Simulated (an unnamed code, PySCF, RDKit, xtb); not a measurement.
**MoH3SO3F: ranking a sample of isomers**

Which of a sample of isomers of MoH3SO3F is the most stable in the gas at 298.15 K, and what are its properties? The sample is small against all isomers, and the most stable one of this formula need not be in it. One structure proposed beforehand is put among the starts (marked given), to see whether the search confirms or beats it.

Plan: many cheap relaxations first (GFN2-xTB), then density-functional screening, relaxation at PBE0-D4/def2-SVP, vibrations (at GFN2-xTB) and a final energy. The numbers are computed, not measured.

1 further run of the same task is left out (it didn't finish).

## Step 1: Drawing up candidates

Isomers were drawn by moving bonds and hydrogen atoms under normal valences; this is a sample, not all of them. O–O, O–halogen and N–halogen bonds and N–N–N chains are not drawn. That gives 1 candidate.

```csv
label,SMILES,spin
c301,[OH][Mo]([OH])([OH])([F])=[S],singlet
```

Candidates are built by distance geometry, with a force field where one applies, in up to four conformers (letters a to d). 6 more come from a given structure, shaken or with two atoms exchanged.

## Step 2: Search with GFN2-xTB

All 10 starts are relaxed the same way. One of them, c713 (given structure shaken), in full:

The input, start.xyz:

```xyz
9
c713
F     -0.301797     2.083919    -0.749286
Mo    -0.815787     0.710212    -0.087361
O      1.208140    -0.818483     0.341658
O     -0.703892    -0.096329     1.810723
O     -0.421031    -0.028299    -1.921774
S     -0.853885     2.141736     1.034462
H      1.730439    -0.376479    -0.139389
H     -0.723126    -1.395627     2.193278
H     -0.335230    -0.589431    -3.304273
```

Started as:

```
xtb start.xyz --gfn 2 --opt --uhf 2
```

Log, shortened:

```text
* xtb version 6.7.1
[...]
          :  # basis functions                  39          :
[...]
          :  # electrons                        40          :
[...]
          :  Hamiltonian                  GFN2-xTB          :
[...]
          :  net charge                          0          :
          :  unpaired electrons                  2          :
[...]
   *** convergence criteria satisfied after 21 iterations ***
[...]
   *** GEOMETRY OPTIMIZATION CONVERGED AFTER 57 ITERATIONS ***
[...]
   *** convergence criteria satisfied after 3 iterations ***
[...]
         ::                     SUMMARY                     ::
         :::::::::::::::::::::::::::::::::::::::::::::::::::::
         :: total energy             -23.870077697615 Eh    ::
         :: gradient norm              0.000668202967 Eh/a0 ::
         :: HOMO-LUMO gap              1.652994717566 eV    ::
         ::.................................................::
         :: SCC energy               -23.955508862016 Eh    ::
         :: -> isotropic ES            0.142280530947 Eh    ::
         :: -> anisotropic ES         -0.001621499337 Eh    ::
         :: -> anisotropic XC          0.000083488619 Eh    ::
         :: -> dispersion             -0.007058726107 Eh    ::
         :: repulsion energy           0.085431164401 Eh    ::
         :: add. restraining           0.000000000000 Eh    ::
         :: total charge               0.000000000000 e     ::
         :::::::::::::::::::::::::::::::::::::::::::::::::::::
[...]
        21        1.0000           -0.3141393              -8.5482 (HOMO)
        22                         -0.2533929              -6.8952 (LUMO)
[...]
     #   Z          covCN         q      C6AA      α(0)
     1   9          0.737    -0.413    13.692     4.370
     2  42          4.006     1.083   329.998    37.363
     3   8          1.609    -0.518    23.301     6.515
     4   8          1.609    -0.493    22.773     6.441
     5   8          1.609    -0.493    22.776     6.441
     6  16          0.863    -0.208   147.884    20.569
     7   1          0.806     0.343     0.605     1.222
     8   1          0.806     0.350     0.588     1.204
     9   1          0.806     0.350     0.589     1.205
[...]
     #   Z sym  total        # sym  WBO       # sym  WBO       # sym  WBO
 ---------------------------------------------------------------------------
     1   9      1.023 --     2      0.900
     2  42      5.811 --     4      1.278     5      1.278     3      1.225
                             6      1.014     1      0.900
     3   8      2.251 --     2      1.225     7      0.844
     4   8      2.289 --     2      1.278     8      0.832
     5   8      2.289 --     2      1.278     9      0.832
     6  16      1.131 --     2      1.014
     7   1      0.883 --     3      0.844
     8   1      0.877 --     4      0.832
     9   1      0.878 --     5      0.832
 ---------------------------------------------------------------------------
[...]
molecular dipole:
                 x           y           z       tot (Debye)
 q only:        1.301      -1.193      -0.068
   full:        1.516      -1.881      -0.224       6.167
molecular quadrupole (traceless):
[...]
          | TOTAL ENERGY              -23.870077697615 Eh   |
          | GRADIENT NORM               0.000668202967 Eh/α |
          | HOMO-LUMO GAP               1.652994717566 eV   |
           -------------------------------------------------
[...]
```

## Step 3: The minima found

10 of the 10 relaxations converged; 8 ended on a minimum already found. 2 distinct structures remain:

```csv
label,start,SMILES after,spin,energy (kcal/mol)
c301c,drawn,[OH][Mo]([OH])([OH])([F])=[S],singlet,0.0
c202,altered,[OH][Mo]([OH])([OH])([F])[S] ‡,triplet,50.6
```

‡ marks the bonded skeleton alone, with all bonds drawn single: no Lewis structure was assigned that passes a check against the bond lengths.

GFN2-xTB has no spin polarisation, so it can't rank spin states and is rough for open shells.

## Step 4: Screening with a density functional

A choice of the minima (the low ones first, few conformers of a pattern, up to a cap) and the lowest that fell apart get a single point at r2SCAN-D4/def2-SVP on the tight-binding geometry, and one at HF/STO-3G for comparison. The first, c301c:

The input, input.yaml:

```yaml
crystal:
  periodic: [false, false, false]
  atoms:
    - {symbol: F, position_ang: [-1.331206, 1.808840, 2.664034]}
    - {symbol: Mo, position_ang: [-0.959291, 1.097637, 1.006909]}
    - {symbol: O, position_ang: [-2.672907, 1.337146, 0.681497]}
    - {symbol: O, position_ang: [0.720094, 1.462672, 1.390903]}
    - {symbol: O, position_ang: [-0.594300, 1.047564, -0.726172]}
    - {symbol: S, position_ang: [-0.988339, -1.012857, 1.519246]}
    - {symbol: H, position_ang: [-3.621332, 1.490084, 0.701809]}
    - {symbol: H, position_ang: [1.562770, 1.679242, 1.798327]}
    - {symbol: H, position_ang: [-0.393797, 1.032687, -1.663343]}
basis:
  gaussian:
    orbitals: def2-SVP
output:
  orbitals: {seedname: orbitals}
hamiltonian:
  xc: r2scan
  dispersion: d4
scf:
  lower_state_search: "off"
```

Started as:

```
dft run input.yaml --threads 2 --pin off --max-ram 5220MiB --events-out events.jsonl --progress --plain --runs-dir runs
```

Log, shortened:

```text
Warning: RAYON_NUM_THREADS=2 ignored (pool sized by the plan → 2); use --threads N
Functional definition: r2SCAN
  name "r2SCAN"
[...]
1259 factors; their error is unknown
[...]
mean field -21587.95907798 eV, -793.3428632714 hartree, gradient 6.5e-6 eV, S^2 0.000000; 0 other end points of the search recorded, 0 dependent functions left out
reference -21587.95910404 eV, -793.3428642291 hartree; 33, 33 occupied and 87, 87 virtual orbitals, 1259 factors
Total energy: -21588.02064227 eV, -793.3451257173 hartree
Checks for a lower state left out: stability, starts, cluster_reference, orbital_swaps, neighbouring_geometries, increment
```

Wall time 3.6 s (2 threads of Arm Neoverse V2, shared host); peak memory 0.15 GiB.

Relative energies in kcal/mol, each column from its lowest structure that stays in one piece:

| label | SMILES | spin | GFN2-xTB | HF/STO-3G | r2SCAN-D4/def2-SVP |
| --- | --- | --- | --- | --- | --- |
| c301c | [OH][Mo]([OH])([OH])([F])=[S] | singlet | 0.0 | 0.0 | 0.0 |
| c202 | [OH][Mo]([OH])([OH])([F])[S] ‡ | triplet | 50.6 | 21.5 | 59.8 |

‡ marks the bonded skeleton alone, with all bonds drawn single: no Lewis structure was assigned that passes a check against the bond lengths.

## Step 5: Refinement at PBE0-D4/def2-SVP

2 candidates are relaxed at PBE0-D4/def2-SVP (chosen among the lowest in one piece, with other spins of them). The first, c301c:

input.yaml, as its differences from that of step 4:

```diff
@@ -15,6 +15,6 @@
     orbitals: def2-SVP
-output:
-  orbitals: {seedname: orbitals}
+magnetization:
+  spin_polarized: false
 hamiltonian:
-  xc: r2scan
+  xc: {name: PBE0}
   dispersion: d4
@@ -22 +22,3 @@
   lower_state_search: "off"
+relax:
+  f_tol: 0.006
```

Started as:

```
dft run input.yaml --threads 2 --pin off --max-ram 5220MiB --events-out events.jsonl --progress --plain --runs-dir runs
```

Log, shortened:

```text
Warning: RAYON_NUM_THREADS=2 ignored (pool sized by the plan → 2); use --threads N
[...]
Functional definition: PBE0
  name "PBE0"
[...]
1264 factors; integrals over basis functions are off by at most 1.9e-4 eV
[...]
mean field -21577.80198677 eV, -792.9695970544 hartree, gradient 4.6e-6 eV, S^2 0.000000; 0 other end points of the search recorded, 0 dependent functions left out
[...]
reference -21577.80204145 eV, -792.9695990636 hartree; 33, 33 occupied and 87, 87 virtual orbitals, 1264 factors
relax step   1: F+E_penalty+E_count = -21578.02463105 eV  Δ(F+E_penalty+E_count) = +0.000e0 eV  max|allowed force component| = 4.763e0 eV/Å  Δτ_max = 0.0000 Å  (20 SCF iters, accepted)
[...]
relax step   6: F+E_penalty+E_count = -21578.84046775 eV  Δ(F+E_penalty+E_count) = -1.171e-1 eV  max|allowed force component| = 1.270e0 eV/Å  Δτ_max = 0.1141 Å  (24 SCF iters, accepted)
[...]
Atom 0 at    -1.307827     1.684308     2.557876 Å, force     0.000067     0.003966    -0.000668 eV/Å
Atom 1 at    -0.915206     0.940112     0.827387 Å, force     0.000120     0.005893     0.001128 eV/Å
Atom 2 at    -2.698613     1.447399     0.585042 Å, force     0.003056    -0.004487     0.003503 eV/Å
Atom 3 at     0.773586     1.575979     1.317364 Å, force    -0.004012    -0.004675     0.001805 eV/Å
Atom 4 at    -0.544493     1.137463    -0.965770 Å, force     0.000247     0.001430    -0.002132 eV/Å
Atom 5 at    -0.910805    -1.122917     1.168378 Å, force     0.000155    -0.003268    -0.001060 eV/Å
Atom 6 at    -3.157762     1.815936     1.352281 Å, force     0.001002     0.000428    -0.001173 eV/Å
Atom 7 at     0.857224     1.965185     2.198731 Å, force    -0.000734     0.000300    -0.001497 eV/Å
Atom 8 at    -0.374412     0.499549    -1.668077 Å, force     0.000097     0.000412     0.000094 eV/Å
Dipole moment:     0.036669     0.021627    -0.178928 e Å
Checks for a lower state left out: stability, starts, cluster_reference, orbital_swaps, neighbouring_geometries, increment
```

It took 60 s on 2 threads of Arm Neoverse V2, shared host; peak memory 0.26 GiB.

Energy change by step (eV): 0.0000, -0.5150, -0.5488, -0.6284, -0.6987, -0.8158, -0.9638, -1.0197, -1.0428, -1.0435, -1.0483, -1.0547, -1.0614, -1.0725, -1.0836, -1.0928, -1.0956, -1.0961, -1.0962, -1.0963.

After the run. Bond lengths: F1–Mo2 1.924 Å, Mo2–O3 1.870 Å, Mo2–O4 1.870 Å, Mo2–O5 1.842 Å, Mo2–S6 2.091 Å, O3–H7 0.967 Å, O4–H8 0.967 Å, O5–H9 0.964 Å. Some angles: F1–Mo2–O3 79.5°, F1–Mo2–O4 79.5°, F1–Mo2–O5 151.1°, F1–Mo2–S6 103.6°, O3–Mo2–O4 143.4°, O3–Mo2–O5 92.1°, O3–Mo2–S6 106.9°, O4–Mo2–O5 92.1°, O4–Mo2–S6 106.9°, O5–Mo2–S6 105.3°.

## Step 6: Ranking at PBE0-D4/def2-SVP

```
label     spin  r2SCAN-D4/def2-SVP (kcal/mol)  PBE0-D4/def2-SVP, relaxed (kcal/mol)     time
c301c  singlet                            0.0                                   0.0     60 s
 c202  triplet                           59.8                                  32.8  7.4 min
```

c301c: Bond lengths: F1–Mo2 1.924 Å, Mo2–O3 1.870 Å, Mo2–O4 1.870 Å, Mo2–O5 1.842 Å, Mo2–S6 2.091 Å, O3–H7 0.967 Å, O4–H8 0.967 Å, O5–H9 0.964 Å. Some angles: F1–Mo2–O3 79.5°, F1–Mo2–O4 79.5°, F1–Mo2–O5 151.1°, F1–Mo2–S6 103.6°, O3–Mo2–O4 143.4°, O3–Mo2–O5 92.1°, O3–Mo2–S6 106.9°, O4–Mo2–O5 92.1°, O4–Mo2–S6 106.9°, O5–Mo2–S6 105.3°.

c202: Bond lengths: F1–Mo2 1.900 Å, Mo2–O3 1.829 Å, Mo2–O4 1.889 Å, Mo2–O5 1.880 Å, Mo2–S6 2.300 Å, O3–H7 0.966 Å, O4–H8 0.969 Å, O5–H9 0.971 Å. Some angles: F1–Mo2–O3 102.0°, F1–Mo2–O4 154.3°, F1–Mo2–O5 84.3°, F1–Mo2–S6 83.6°, O3–Mo2–O4 103.6°, O3–Mo2–O5 118.5°, O3–Mo2–S6 119.7°, O4–Mo2–O5 86.1°, O4–Mo2–S6 81.3°, O5–Mo2–S6 121.7°.

## Step 7: Are they minima? Harmonic frequencies

The lowest few in one piece go on as finalists. In this search the thermal terms come from GFN2-xTB at its own nearest minimum. The first, c301c:

The input, start.xyz:

```xyz
9
c301c
F     -1.307827     1.684308     2.557876
Mo    -0.915206     0.940112     0.827387
O     -2.698613     1.447399     0.585042
O      0.773586     1.575979     1.317364
O     -0.544493     1.137463    -0.965770
S     -0.910805    -1.122917     1.168378
H     -3.157762     1.815936     1.352281
H      0.857224     1.965185     2.198731
H     -0.374412     0.499549    -1.668077
```

Started as:

```
xtb start.xyz --gfn 2 --ohess tight
```

Log, shortened:

```text
* xtb version 6.7.1
[...]
          :  # basis functions                  39          :
[...]
          :  # electrons                        40          :
[...]
          :  Hamiltonian                  GFN2-xTB          :
[...]
          :  net charge                          0          :
          :  unpaired electrons                  0          :
[...]
   *** convergence criteria satisfied after 15 iterations ***
[...]
   *** GEOMETRY OPTIMIZATION CONVERGED AFTER 31 ITERATIONS ***
[...]
   *** convergence criteria satisfied after 3 iterations ***
[...]
         ::                     SUMMARY                     ::
         :::::::::::::::::::::::::::::::::::::::::::::::::::::
         :: total energy             -23.950669762625 Eh    ::
         :: gradient norm              0.000085864122 Eh/a0 ::
         :: HOMO-LUMO gap              2.812466999596 eV    ::
         ::.................................................::
         :: SCC energy               -24.047845637722 Eh    ::
         :: -> isotropic ES            0.154269434788 Eh    ::
         :: -> anisotropic ES         -0.004044619087 Eh    ::
         :: -> anisotropic XC          0.001253145714 Eh    ::
         :: -> dispersion             -0.007265671086 Eh    ::
         :: repulsion energy           0.097175875098 Eh    ::
         :: add. restraining           0.000000000000 Eh    ::
         :: total charge               0.000000000000 e     ::
         :::::::::::::::::::::::::::::::::::::::::::::::::::::
[...]
        20        2.0000           -0.3755286             -10.2187 (HOMO)
        21                         -0.2721723              -7.4062 (LUMO)
[...]
molecular dipole:
                 x           y           z       tot (Debye)
 q only:        0.243       0.811      -1.298
   full:        0.268       1.959      -1.619       6.495
molecular quadrupole (traceless):
[...]
          | TOTAL ENERGY              -23.950669762624 Eh   |
          | TOTAL ENTHALPY            -23.900235626890 Eh   |
          | TOTAL FREE ENERGY         -23.943951373430 Eh   |
          | GRADIENT NORM               0.000085830936 Eh/α |
[...]
```

## Step 8: Thermal terms of the finalists

As xtb prints them, at 298.15 K, with its own treatment of low modes:

```csv
label,SMILES,spin,lowest mode (cm⁻¹),zero-point (kcal/mol),G − E (kcal/mol)
c301c,[OH][Mo]([OH])([OH])([F])=[S],singlet,150,25.2,4.2
c202,[OH][Mo]([OH])([OH])([F])[S] ‡,triplet,106,25.1,3.5
```

‡ marks the bonded skeleton alone, with all bonds drawn single: no Lewis structure was assigned that passes a check against the bond lengths.

## Step 9: Energies at the top level

Single points at CCSD(T)/def2-SVP + MP2/def2-TZVPP - MP2/def2-SVP on the refined geometries decide the order.

c301c, CCSD(T)/def2-SVP:

The input, input.yaml:

```yaml
crystal:
  periodic: [false, false, false]
  atoms:
    - {symbol: F, position_ang: [-1.307827, 1.684308, 2.557876]}
    - {symbol: Mo, position_ang: [-0.915206, 0.940112, 0.827387]}
    - {symbol: O, position_ang: [-2.698613, 1.447399, 0.585042]}
    - {symbol: O, position_ang: [0.773586, 1.575979, 1.317364]}
    - {symbol: O, position_ang: [-0.544493, 1.137463, -0.965770]}
    - {symbol: S, position_ang: [-0.910805, -1.122917, 1.168378]}
    - {symbol: H, position_ang: [-3.157762, 1.815936, 1.352281]}
    - {symbol: H, position_ang: [0.857224, 1.965185, 2.198731]}
    - {symbol: H, position_ang: [-0.374412, 0.499549, -1.668077]}
basis:
  gaussian: {orbitals: def2-SVP}
total_charge: 0
correlation: {method: ccsd_t, frozen_orbitals: {Mo: 0, H: 0, S: 5, O: 1, F: 1}}
```

Started as:

```
dft run input.yaml --threads 2 --pin off --max-ram 5220MiB --events-out events.jsonl --progress --plain --runs-dir runs
```

Log, shortened:

```text
Warning: RAYON_NUM_THREADS=2 ignored (pool sized by the plan → 2); use --threads N
Functional definition: HF
  name "HF"
[...]
1154 factors; integrals over basis functions are off by at most 1.0e-3 eV
[...]
mean field -21510.38775999 eV, -790.4921699150 hartree, gradient 2.8e-6 eV, S^2 0.000000; 0 other end points of the search recorded, 0 dependent functions left out; unrestricted orbitals would lower it
9 core orbitals not correlated: weight in the atoms' cores, before any rotation towards them, 1.000 or more for the frozen orbitals, at most 0.000 for the correlated occupied ones
reference -21510.38775999 eV, -790.4921699150 hartree; 24, 24 occupied and 87, 87 virtual orbitals, 1154 factors
second order -36.76786667 eV of doubles, -0.00000000 eV of singles
cycle   1  -33.03709178 eV  change     3.7e0 eV  update   3.4e-1
[...]
cycle  15  -35.34123205 eV  change   -9.4e-6 eV  update   1.3e-5
perturbative correction -1.70888933 eV, -0.0628005246 hartree
Total energy: -21547.43788136 eV, -791.8537367621 hartree
```

Wall time 36 s (2 threads of Arm Neoverse V2, shared host); peak memory 0.82 GiB.

## Step 10: c301c at MP2/def2-TZVPP

input.yaml, as its differences from that of step 9:

```diff
@@ -1 +1,4 @@
+basis:
+  gaussian:
+    orbitals: def2-TZVPP
 crystal:
@@ -12,5 +15,4 @@
     - {symbol: H, position_ang: [-0.374412, 0.499549, -1.668077]}
-basis:
-  gaussian: {orbitals: def2-SVP}
-total_charge: 0
-correlation: {method: ccsd_t, frozen_orbitals: {Mo: 0, H: 0, S: 5, O: 1, F: 1}}
+correlation:
+  method: mp2
+  frozen_orbitals: {Mo: 0, H: 0, S: 5, O: 1, F: 1}
```

Started as:

```
dft run input.yaml --threads 2 --pin off --max-ram 5220MiB --events-out events.jsonl --progress --plain --runs-dir runs
```

Log:

```text
Warning: RAYON_NUM_THREADS=2 ignored (pool sized by the plan → 2); use --threads N
[... 2 set-up lines as earlier in the session ...]
  exchange = exact_x
  correlation = 0
1696 factors; integrals over basis functions are off by at most 1.0e-3 eV
mean field evaluation 1: about -21514.2609 eV, gradient 8.3e1 eV
mean field evaluation 2: about -21514.6662 eV, gradient 8.3e1 eV
mean field evaluation 4: about -21525.7254 eV, gradient 1.8e1 eV
mean field evaluation 8: about -21526.4228 eV, gradient 1.7e0 eV
mean field evaluation 16: about -21526.4356 eV, gradient 4.5e-5 eV
mean field -21526.43559432 eV, -791.0819169490 hartree, gradient 2.2e-6 eV, S^2 0.000000; 0 other end points of the search recorded, 0 dependent functions left out; unrestricted orbitals would lower it
9 core orbitals not correlated: weight in the atoms' cores, before any rotation towards them, 1.000 or more for the frozen orbitals, at most 0.000 for the correlated occupied ones
reference -21526.43559432 eV, -791.0819169490 hartree; 24, 24 occupied and 231, 231 virtual orbitals, 1696 factors
second order -48.43859803 eV of doubles, -0.00000000 eV of singles
Total energy: -21574.87419235 eV, -792.8620025938 hartree
```

Run time: 9.6 s. Hardware: 2 threads of Arm Neoverse V2, shared host; peak memory 0.77 GiB.

## Step 11: c202 at CCSD(T)/def2-SVP

The input, input.yaml:

```yaml
basis:
  gaussian: {orbitals: def2-SVP}
crystal:
  periodic: [false, false, false]
  atoms:
    - {symbol: F, position_ang: [0.385519, 1.379630, -1.481766]}
    - {symbol: Mo, position_ang: [0.163710, 0.152718, -0.048077]}
    - {symbol: O, position_ang: [1.889545, -0.347727, 0.294791]}
    - {symbol: O, position_ang: [-0.832522, -0.760176, 1.272196]}
    - {symbol: O, position_ang: [-0.828114, -0.840533, -1.298891]}
    - {symbol: S, position_ang: [-0.730765, 1.974270, 1.033464]}
    - {symbol: H, position_ang: [2.481673, -0.058668, 1.001569]}
    - {symbol: H, position_ang: [-1.481271, -1.413064, 0.968681]}
    - {symbol: H, position_ang: [-0.764882, -0.441985, -2.181823]}
magnetization: {spin_polarized: true, initial_magnetization: 2}
scf: {omitted_lower_state_checks: [cluster_reference]}
correlation: {method: ccsd_t, frozen_orbitals: {Mo: 0, H: 0, S: 5, O: 1, F: 1}}
```

Started as:

```
dft run input.yaml --threads 2 --pin off --max-ram 5220MiB --events-out events.jsonl --progress --plain --runs-dir runs
```

Log, shortened:

```text
Warning: RAYON_NUM_THREADS=2 ignored (pool sized by the plan → 2); use --threads N
[... 2 set-up lines as earlier in the session ...]
[...]
1157 factors; integrals over basis functions are off by at most 9.7e-4 eV
[...]
mean field -21510.85360710 eV, -790.5092894805 hartree, gradient 2.2e-6 eV, S^2 2.016869; 7 other end points of the search recorded, 0 dependent functions left out
9 core orbitals not correlated: weight in the atoms' cores, before any rotation towards them, 1.000 or more for the frozen orbitals, at most 0.000 for the correlated occupied ones
reference -21510.85360710 eV, -790.5092894805 hartree; 25, 23 occupied and 86, 88 virtual orbitals, 1157 factors
second order -33.72600720 eV of doubles, -0.00000000 eV of singles
cycle   1  -32.02349880 eV  change     1.7e0 eV  update   2.6e-1
[...]
cycle  18  -33.64255902 eV  change    1.4e-5 eV  update   3.4e-5
perturbative correction -1.33443876 eV, -0.0490397200 hartree
Total energy: -21545.83060488 eV, -791.7946704407 hartree
Checks for a lower state left out: cluster_reference
```

Run time: 2.9 min. Hardware: 2 threads of Arm Neoverse V2, shared host; peak memory 2.1 GiB.

For c301c the log finds that unrestricted Hartree-Fock orbitals lie lower, a sign to watch the closed-shell reference there.

(Part 1 of 2 ends here.)
